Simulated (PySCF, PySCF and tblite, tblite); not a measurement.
# C4H10SSi: a path driven as ring inversion, and NMR exchange

Aim: the barrier and rate of ring inversion in C4H10SSi (`C1CSCC[SiH2]1`), and what it does to NMR lines.

Computed with tblite 0.8.0 (tight binding) and PySCF 2.14.0 (DFT, with response routines of our own); each step states its level. Atoms count from 0 throughout.

## 1. The molecule as given

16 atoms, charge 0, multiplicity 1; geometry from: force field or distance geometry start.

Bonds of the start (Å): C0–C1 1.52, C0–H6 1.09, C0–H7 1.09, C0–Si5 1.89, C1–H8 1.10, C1–H9 1.10, C1–S2 1.82, C3–C4 1.51, C3–H10 1.10, C3–H11 1.10, C4–H12 1.09, C4–H13 1.09, C4–Si5 1.87, S2–C3 1.84, Si5–H14 1.49, Si5–H15 1.50.

## 2. GFN2-xTB relaxation, start minimum

The job: settings as JSON, then the geometry in Å.

```
{"job": {"xc": "GFN2-xTB", "basis": "xTB", "kind": "relax"}, "charge": 0, "multiplicity": 1}
C      1.533400     0.085400    -0.393700
C      1.267100    -1.027200     0.606500
S     -0.220100    -2.012800     0.244000
C     -1.509300    -0.720500     0.500600
C     -1.437700     0.410000    -0.499500
Si     0.163100     1.381900    -0.460200
H      2.468600     0.589900    -0.145000
H      1.663000    -0.335700    -1.389400
H      1.196800    -0.647000     1.639300
H      2.116300    -1.725300     0.606400
H     -2.485800    -1.223100     0.423000
H     -1.428400    -0.361100     1.539100
H     -1.586500     0.014700    -1.508400
H     -2.262200     1.103200    -0.326300
H      0.306900     2.274100    -1.640800
H      0.207200     2.202600     0.792900
```

On the command line:

```
$ OMP_NUM_THREADS=1 python ens_run.py task.json out
```

One launch serves the whole session.

Log:

```text
step      E/eV     max force
  0    -506.83871    1.003
  1    -506.87208    0.436
  2    -506.88863    0.239
  3    -506.89715    0.291
  4    -506.90785    0.318
  5    -506.91368    0.182
  6    -506.91739    0.156
  7    -506.91946    0.114
  8    -506.92071    0.079
  9    -506.92141    0.065
 10    -506.92185    0.056
 11    -506.92220    0.054
 12    -506.92257    0.054
 13    -506.92292    0.044
 14    -506.92323    0.039
 15    -506.92350    0.039
 16    -506.92374    0.038
 17    -506.92396    0.032
 18    -506.92416    0.036
 19    -506.92437    0.042
 20    -506.92460    0.046
 21    -506.92481    0.035
 22    -506.92496    0.029
 23    -506.92504    0.022
 24    -506.92509    0.016
 25    -506.92513    0.016
 26    -506.92516    0.016
 27    -506.92518    0.011
 28    -506.92520    0.009
 29    -506.92521    0.009
 30    -506.92522    0.008
 31    -506.92523    0.007
 32    -506.92524    0.004
 33    -506.92524    0.004
 34    -506.92524    0.004
 35    -506.92525    0.005
 36    -506.92525    0.002
```

Hardware: 1 thread of AMD EPYC 7B13, shared host.

Gain 0.087 eV; displacement 0.05 Å root mean square.

## 3. Relaxed scan, ring torsion 2 driven

The job: settings as JSON, then the geometry in Å.

```
{"job": {"xc": "GFN2-xTB", "basis": "xTB", "coordinate": [["t", [1, 2, 3, 4], 1.0]], "kind": "drive"}, "charge": 0, "multiplicity": 1}
C      1.561276     0.095900    -0.398602
C      1.271940    -1.007147     0.606964
S     -0.221181    -1.963822     0.187564
C     -1.501696    -0.705781     0.500436
C     -1.470637     0.425644    -0.514776
Si     0.168134     1.394546    -0.442052
H      2.515321     0.559741    -0.140597
H      1.688057    -0.357432    -1.383176
H      1.132427    -0.607894     1.613105
H      2.073969    -1.746393     0.631164
H     -2.443065    -1.255606     0.457464
H     -1.356641    -0.337636     1.517600
H     -1.617280     0.002372    -1.509955
H     -2.319612     1.085512    -0.325501
H      0.306787     2.255922    -1.616645
H      0.204602     2.171018     0.805597
```

Log:

```text
point  coordinate     E/eV
  0     56.200     -506.88262
  1     42.700     -506.78446
  2     28.800     -506.66821
  3     14.700     -506.56199
  4      0.400     -506.48957
  5    -13.900     -506.46907
  6    -28.300     -506.50431
  7    -42.400     -506.58250
  8    -56.400     -506.67879
  9    -70.000     -506.76884
```

The highest point is number 5, 9.5 kcal/mol above the first.

## 4. Relaxed scan, ring torsion 5 driven

The job: settings as JSON, then the geometry in Å.

```
{"job": {"xc": "GFN2-xTB", "basis": "xTB", "coordinate": [["t", [4, 5, 0, 1], 1.0]], "kind": "drive"}, "charge": 0, "multiplicity": 1}
C      1.398645    -0.043710    -0.457239
C      1.324948    -0.913972     0.789003
S     -0.284491    -0.827837     1.656720
C     -1.420117    -0.805325     0.229720
C     -1.536919     0.601041    -0.337678
Si     0.185720     1.425494    -0.371531
H      2.426254     0.292220    -0.592663
H      1.154744    -0.642128    -1.337346
H      2.037681    -0.579774     1.541980
H      1.521194    -1.965210     0.568280
H     -1.026732    -1.510153    -0.501889
H     -2.373396    -1.182670     0.600089
H     -1.986425     0.553611    -1.330908
H     -2.214792     1.182018     0.287340
H      0.334758     2.230100    -1.587975
H      0.429826     2.227970     0.827176
```

Log:

```text
point  coordinate     E/eV
  0    -50.500     -506.79416
  1    -36.400     -506.78311
  2    -22.500     -506.77707
  3     -8.600     -506.78134
  4      5.500     -506.80965
  5     19.400     -506.85537
  6     33.100     -506.90355
  7     46.600     -506.92398
```

Hardware: 1 thread of AMD EPYC 7B13, shared host.

The highest point is number 2, 0.4 kcal/mol above the first.

## 5. Nudged elastic band, leg 1

The job: settings as JSON, then the geometry in Å.

```
{"job": {"xc": "GFN2-xTB", "basis": "xTB", "kind": "neb"}, "charge": 0, "multiplicity": 1}
C      1.561276     0.095900    -0.398602
C      1.271940    -1.007147     0.606964
S     -0.221181    -1.963822     0.187564
C     -1.501696    -0.705781     0.500436
C     -1.470637     0.425644    -0.514776
Si     0.168134     1.394546    -0.442052
H      2.515321     0.559741    -0.140597
H      1.688057    -0.357432    -1.383176
H      1.132427    -0.607894     1.613105
H      2.073969    -1.746393     0.631164
H     -2.443065    -1.255606     0.457464
H     -1.356641    -0.337636     1.517600
H     -1.617280     0.002372    -1.509955
H     -2.319612     1.085512    -0.325501
H      0.306787     2.255922    -1.616645
H      0.204602     2.171018     0.805597
```

Log:

```text
image   E - E0 / eV
  0       0.0000
  1       0.0790
  2       0.2998
  3       0.4548
  4       0.2927
  5       0.1439
  6       0.1096
```

The highest point is number 3, 10.5 kcal/mol above the first.

## 6. Saddle search, leg 1

The job: settings as JSON, then the geometry in Å.

```
{"job": {"xc": "GFN2-xTB", "basis": "xTB", "kind": "saddle"}, "charge": 0, "multiplicity": 1}
C      1.455434     0.008377    -0.508961
C      1.451560    -0.904503     0.698821
S     -0.185559    -1.526746     1.278222
C     -1.620344    -0.745206     0.398104
C     -1.437902     0.475395    -0.497940
Si     0.200157     1.416074    -0.281754
H      2.473562     0.378064    -0.636884
H      1.211009    -0.565818    -1.404460
H      1.873206    -0.385934     1.561272
H      2.034444    -1.809418     0.518764
H     -2.070551    -1.567613    -0.159978
H     -2.277417    -0.506100     1.233338
H     -1.486409     0.159569    -1.541815
H     -2.289973     1.137440    -0.340008
H      0.338991     2.401086    -1.355250
H      0.329790     2.035333     1.038528
```

Log:

```text
step      E/eV     max force
  0    -506.47048   0.0501
  1    -506.47366   0.0737
  2    -506.47574   0.1059
  3    -506.47787   0.0779
  4    -506.47906   0.0472
  5    -506.47973   0.0414
  6    -506.48004   0.0077
  7    -506.48007   0.0037
lowest wavenumbers (cm-1): -161.5 61.3 182.3 239.8 316.0 413.2
```

Point group Cs; 1 imaginary mode, 162i cm⁻¹, carried by S2, C3, C1. It was not shown to link both ends.

## 7. Saddle search, leg 1

The job: settings as JSON, then the geometry in Å.

```
{"job": {"xc": "GFN2-xTB", "basis": "xTB", "kind": "saddle"}, "charge": 0, "multiplicity": 1}
C      1.459420     0.013698    -0.510462
C      1.453385    -0.905984     0.692458
S     -0.183743    -1.519324     1.284114
C     -1.619025    -0.755262     0.392252
C     -1.445480     0.483518    -0.480717
Si     0.199976     1.417326    -0.283108
H      2.476146     0.390274    -0.628535
H      1.226723    -0.556874    -1.411350
H      1.879880    -0.394466     1.556600
H      2.028136    -1.816090     0.507585
H     -2.040018    -1.577238    -0.189580
H     -2.296963    -0.548271     1.220894
H     -1.518027     0.181816    -1.528278
H     -2.287704     1.150603    -0.295014
H      0.321206     2.399100    -1.361836
H      0.346090     2.037174     1.034976
```

Log:

```text
step      E/eV     max force
  0    -506.46907   0.0438
  1    -506.47253   0.0784
  2    -506.47474   0.1158
  3    -506.47714   0.0896
  4    -506.47867   0.0589
  5    -506.47944   0.0622
  6    -506.48001   0.0122
  7    -506.48007   0.0062
  8    -506.48008   0.0014
lowest wavenumbers (cm-1): -161.8 59.9 182.1 239.8 316.0 413.1
```

Point group Cs; 1 imaginary mode, 162i cm⁻¹, carried by S2, C3, C1. It was not shown to link both ends.

## 8. Nudged elastic band, leg 2

The job: settings as JSON, then the geometry in Å.

```
{"job": {"xc": "GFN2-xTB", "basis": "xTB", "kind": "neb"}, "charge": 0, "multiplicity": 1}
C      1.398645    -0.043710    -0.457239
C      1.324948    -0.913972     0.789003
S     -0.284491    -0.827837     1.656720
C     -1.420117    -0.805325     0.229720
C     -1.536919     0.601041    -0.337678
Si     0.185720     1.425494    -0.371531
H      2.426254     0.292220    -0.592663
H      1.154744    -0.642128    -1.337346
H      2.037681    -0.579774     1.541980
H      1.521194    -1.965210     0.568280
H     -1.026732    -1.510153    -0.501889
H     -2.373396    -1.182670     0.600089
H     -1.986425     0.553611    -1.330908
H     -2.214792     1.182018     0.287340
H      0.334758     2.230100    -1.587975
H      0.429826     2.227970     0.827176
```

Log:

```text
image   E - E0 / eV
  0       0.0000
  1       0.0455
  2       0.0321
  3       0.0372
  4       0.0022
  5      -0.0712
  6      -0.1097
```

The highest point is number 1, 1.0 kcal/mol above the first.

## 9. Saddle search, leg 2

The job: settings as JSON, then the geometry in Å.

```
{"job": {"xc": "GFN2-xTB", "basis": "xTB", "kind": "saddle"}, "charge": 0, "multiplicity": 1}
C      1.503932     0.039444    -0.360467
C      1.291928    -0.993966     0.745493
S     -0.282653    -0.863729     1.660911
C     -1.443634    -0.813852     0.258414
C     -1.559991     0.604229    -0.272719
Si     0.162854     1.396137    -0.499593
H      2.468338     0.523415    -0.207428
H      1.577005    -0.479062    -1.317209
H      2.040786    -0.901461     1.531808
H      1.336998    -2.010157     0.348927
H     -1.070574    -1.507384    -0.495261
H     -2.395355    -1.187136     0.637157
H     -2.150726     0.594971    -1.189528
H     -2.114722     1.199934     0.453342
H      0.265610     1.995289    -1.836973
H      0.370206     2.403330     0.543125
```

Log:

```text
step      E/eV     max force
  0    -506.77008   0.0580
  1    -506.77719   0.1093
  2    -506.77403   0.0380
  3    -506.77686   0.0503
  4    -506.77891   0.0501
  5    -506.77963   0.0787
  6    -506.78069   0.0361
  7    -506.78109   0.0959
  8    -506.78122   0.0149
  9    -506.78178   0.0303
 10    -506.78223   0.0325
 11    -506.78266   0.0177
 12    -506.78278   0.0500
 13    -506.78287   0.0081
 14    -506.78308   0.0164
 15    -506.78325   0.0204
 16    -506.78365   0.0112
 17    -506.78384   0.0325
 18    -506.78378   0.0060
 19    -506.78394   0.0117
 20    -506.78408   0.0141
 21    -506.78423   0.0100
 22    -506.78435   0.0109
 23    -506.78435   0.0064
 24    -506.78436   0.0000
lowest wavenumbers (cm-1): -46.1 76.3 203.3 270.9 351.2 419.2
```

Point group Cs; 1 imaginary mode, 46i cm⁻¹, carried by C1, C3, C0, C4. It was not shown to link both ends.

## 10. Saddle search, leg 2

The job: settings as JSON, then the geometry in Å.

```
{"job": {"xc": "GFN2-xTB", "basis": "xTB", "kind": "saddle"}, "charge": 0, "multiplicity": 1}
C      1.610956     0.156769    -0.275709
C      1.261077    -1.060180     0.572044
S     -0.146036    -0.772024     1.694706
C     -1.467622    -0.788313     0.437371
C     -1.551598     0.531146    -0.314196
Si     0.152980     1.367254    -0.543599
H      2.407718     0.715416     0.216168
H      2.019631    -0.183756    -1.228699
H      2.089298    -1.355032     1.217123
H      0.985864    -1.916789    -0.045321
H     -1.250724    -1.621212    -0.233431
H     -2.390693    -1.008748     0.974552
H     -2.050735     0.369098    -1.270966
H     -2.181668     1.217783     0.252378
H      0.245023     1.911415    -1.903920
H      0.266529     2.437172     0.451498
```

Log:

```text
step      E/eV     max force
  0    -506.77707   0.0296
  1    -506.77777   0.0761
  2    -506.77795   0.0207
  3    -506.77812   0.0360
  4    -506.77808   0.0576
  5    -506.77824   0.0042
lowest wavenumbers (cm-1): -75.7 79.9 212.4 283.6 347.6 434.2
```

Point group Cs; 1 imaginary mode, 76i cm⁻¹, carried by Si5, C0, C4, H15. It was not shown to link both ends.

## 11. Shieldings, start: PBE/pcSseg-1

The job: settings as JSON, then the geometry in Å.

```
{"job": {"kind": "nmr", "xc": "PBE", "basis": "pcSseg-1", "pop": false}, "charge": 0, "multiplicity": 1}
C      1.561276     0.095900    -0.398602
C      1.271940    -1.007147     0.606964
S     -0.221181    -1.963822     0.187564
C     -1.501696    -0.705781     0.500436
C     -1.470637     0.425644    -0.514776
Si     0.168134     1.394546    -0.442052
H      2.515321     0.559741    -0.140597
H      1.688057    -0.357432    -1.383176
H      1.132427    -0.607894     1.613105
H      2.073969    -1.746393     0.631164
H     -2.443065    -1.255606     0.457464
H     -1.356641    -0.337636     1.517600
H     -1.617280     0.002372    -1.509955
H     -2.319612     1.085512    -0.325501
H      0.306787     2.255922    -1.616645
H      0.204602     2.171018     0.805597
```

Log:

```text
coarse grid: 13792 points
cycle   1  E = -845.4006337132  dE =  3.544e-01  |g| = 5.755e-01  |ddm| = 3.658e+00
cycle   2  E = -845.2416942865  dE =  1.589e-01  |g| = 9.556e-01  |ddm| = 1.499e+00
cycle   3  E = -845.4877680174  dE = -2.461e-01  |g| = 1.148e-01  |ddm| = 1.057e+00
cycle   4  E = -845.4913049448  dE = -3.537e-03  |g| = 3.506e-02  |ddm| = 2.196e-01
cycle   5  E = -845.4915773374  dE = -2.724e-04  |g| = 1.122e-02  |ddm| = 4.999e-02
cycle   6  E = -845.4916081766  dE = -3.084e-05  |g| = 2.619e-03  |ddm| = 1.515e-02
cycle   7  E = -845.4916099702  dE = -1.794e-06  |g| = 6.492e-04  |ddm| = 4.987e-03
final grid: 122224 points
cycle   8  E = -845.5429835986  dE = -1.476e-05  |g| = 1.540e-02  |ddm| = 3.627e-02
cycle   9  E = -845.5428274872  dE =  1.561e-04  |g| = 2.889e-02  |ddm| = 3.955e-02
cycle  10  E = -845.5430426076  dE = -2.151e-04  |g| = 1.447e-03  |ddm| = 2.891e-02
cycle  11  E = -845.5430432169  dE = -6.093e-07  |g| = 2.925e-04  |ddm| = 2.827e-03
cycle  12  E = -845.5430432374  dE = -2.042e-08  |g| = 8.339e-05  |ddm| = 4.155e-04
cycle  13  E = -845.5430432390  dE = -1.647e-09  |g| = 2.108e-05  |ddm| = 1.080e-04
cycle  14  E = -845.5430432391  dE = -1.041e-10  |g| = 6.025e-06  |ddm| = 2.990e-05
converged SCF energy = -845.5430432391

GIAO shielding tensors (ppm)
atom      isotropic    diamagn.    paramagn.     s11        s22        s33       span
  0 C      167.225     250.678     -83.453    141.816    177.683    182.177     40.360
  1 C      142.509     249.189    -106.680    132.939    134.916    159.672     26.733
  2 S      439.141    1056.269    -617.129    327.613    441.424    548.385    220.772
  3 C      142.508     249.188    -106.680    132.930    134.928    159.666     26.735
  4 C      167.226     250.671     -83.445    141.837    177.665    182.175     40.338
  5 Si     383.661     880.537    -496.876    362.388    383.932    404.663     42.275
  6 H       30.409      29.495       0.914     25.602     27.630     37.997     12.395
  7 H       30.379      30.490      -0.111     27.203     28.469     35.465      8.262
  8 H       28.725      30.814      -2.089     24.211     28.236     33.728      9.517
  9 H       28.618      29.486      -0.868     22.562     27.463     35.829     13.267
 10 H       28.618      29.485      -0.867     22.561     27.463     35.829     13.268
 11 H       28.724      30.813      -2.089     24.207     28.237     33.728      9.521
 12 H       30.378      30.487      -0.108     27.202     28.467     35.466      8.265
 13 H       30.408      29.492       0.917     25.601     27.629     37.995     12.394
 14 H       27.417      28.772      -1.355     24.435     24.702     33.114      8.679
 15 H       27.431      29.312      -1.881     24.432     25.394     32.468      8.036
```

Wall time 27 s (1 thread of AMD EPYC 7B13, shared host); peak memory 0.63 GiB.

This run: HOMO -5.11 eV, LUMO 0.21 eV; dipole 1.19 D.

## 12. Shieldings, saddle of leg 1: PBE/pcSseg-1

The job: settings as JSON, then the geometry in Å.

```
{"job": {"kind": "nmr", "xc": "PBE", "basis": "pcSseg-1", "pop": false}, "charge": 0, "multiplicity": 1}
C      1.479184     0.089265    -0.480894
C      1.440572    -0.964881     0.609878
S     -0.191614    -1.449309     1.336870
C     -1.640541    -0.665509     0.491730
C     -1.395553     0.375060    -0.585478
Si     0.150074     1.428369    -0.240432
H      2.487950     0.502422    -0.503233
H      1.314665    -0.384918    -1.451200
H      1.995669    -0.617572     1.482235
H      1.884157    -1.902793     0.270547
H     -2.225758    -1.503001     0.107442
H     -2.185852    -0.218101     1.323704
H     -1.260041    -0.123099    -1.548231
H     -2.299700     0.978230    -0.671789
H      0.290439     2.473550    -1.255033
H      0.156348     1.982286     1.113884
```

Log:

```text
coarse grid: 13792 points
cycle   1  E = -845.3867626014  dE =  3.318e-01  |g| = 5.610e-01  |ddm| = 3.671e+00
cycle   2  E = -845.2422593305  dE =  1.445e-01  |g| = 9.182e-01  |ddm| = 1.484e+00
cycle   3  E = -845.4699685262  dE = -2.277e-01  |g| = 1.176e-01  |ddm| = 1.020e+00
cycle   4  E = -845.4737752834  dE = -3.807e-03  |g| = 3.368e-02  |ddm| = 2.473e-01
cycle   5  E = -845.4740229717  dE = -2.477e-04  |g| = 1.135e-02  |ddm| = 5.619e-02
cycle   6  E = -845.4740548306  dE = -3.186e-05  |g| = 2.492e-03  |ddm| = 1.270e-02
cycle   7  E = -845.4740563277  dE = -1.497e-06  |g| = 7.284e-04  |ddm| = 3.862e-03
final grid: 122224 points
cycle   8  E = -845.5255745211  dE = -1.037e-05  |g| = 1.539e-02  |ddm| = 3.693e-02
cycle   9  E = -845.5254172107  dE =  1.573e-04  |g| = 2.893e-02  |ddm| = 4.064e-02
cycle  10  E = -845.5256337359  dE = -2.165e-04  |g| = 1.266e-03  |ddm| = 3.009e-02
cycle  11  E = -845.5256342268  dE = -4.909e-07  |g| = 2.226e-04  |ddm| = 2.892e-03
cycle  12  E = -845.5256342387  dE = -1.191e-08  |g| = 6.125e-05  |ddm| = 4.334e-04
cycle  13  E = -845.5256342397  dE = -9.586e-10  |g| = 1.779e-05  |ddm| = 1.020e-04
converged SCF energy = -845.5256342397

GIAO shielding tensors (ppm)
atom      isotropic    diamagn.    paramagn.     s11        s22        s33       span
  0 C      173.530     250.601     -77.071    166.858    171.660    182.071     15.214
  1 C      145.074     246.722    -101.648    112.824    151.327    171.071     58.247
  2 S      537.129    1055.324    -518.195    420.260    579.924    611.204    190.944
  3 C      145.200     246.674    -101.475    112.820    151.511    171.268     58.447
  4 C      173.543     250.599     -77.056    166.930    171.913    181.785     14.855
  5 Si     388.250     880.740    -492.490    358.499    402.451    403.800     45.301
  6 H       30.290      29.196       1.094     25.705     27.730     37.435     11.730
  7 H       30.699      31.385      -0.686     27.418     28.251     36.429      9.011
  8 H       28.159      29.715      -1.556     22.133     27.815     34.529     12.396
  9 H       27.656      29.186      -1.529     21.228     27.248     34.493     13.266
 10 H       27.652      29.185      -1.533     21.217     27.261     34.478     13.261
 11 H       28.166      29.703      -1.537     22.113     27.829     34.556     12.443
 12 H       30.694      31.375      -0.681     27.387     28.259     36.436      9.048
 13 H       30.287      29.195       1.092     25.690     27.741     37.430     11.740
 14 H       27.691      29.185      -1.494     24.727     24.912     33.435      8.707
 15 H       27.286      29.231      -1.945     24.180     25.535     32.143      7.964
```

Wall time 26 s (1 thread of AMD EPYC 7B13, shared host); peak memory 0.66 GiB.

This run: HOMO -4.79 eV, LUMO -0.16 eV; dipole 1.78 D.

(Continued in part 2 of 2.)
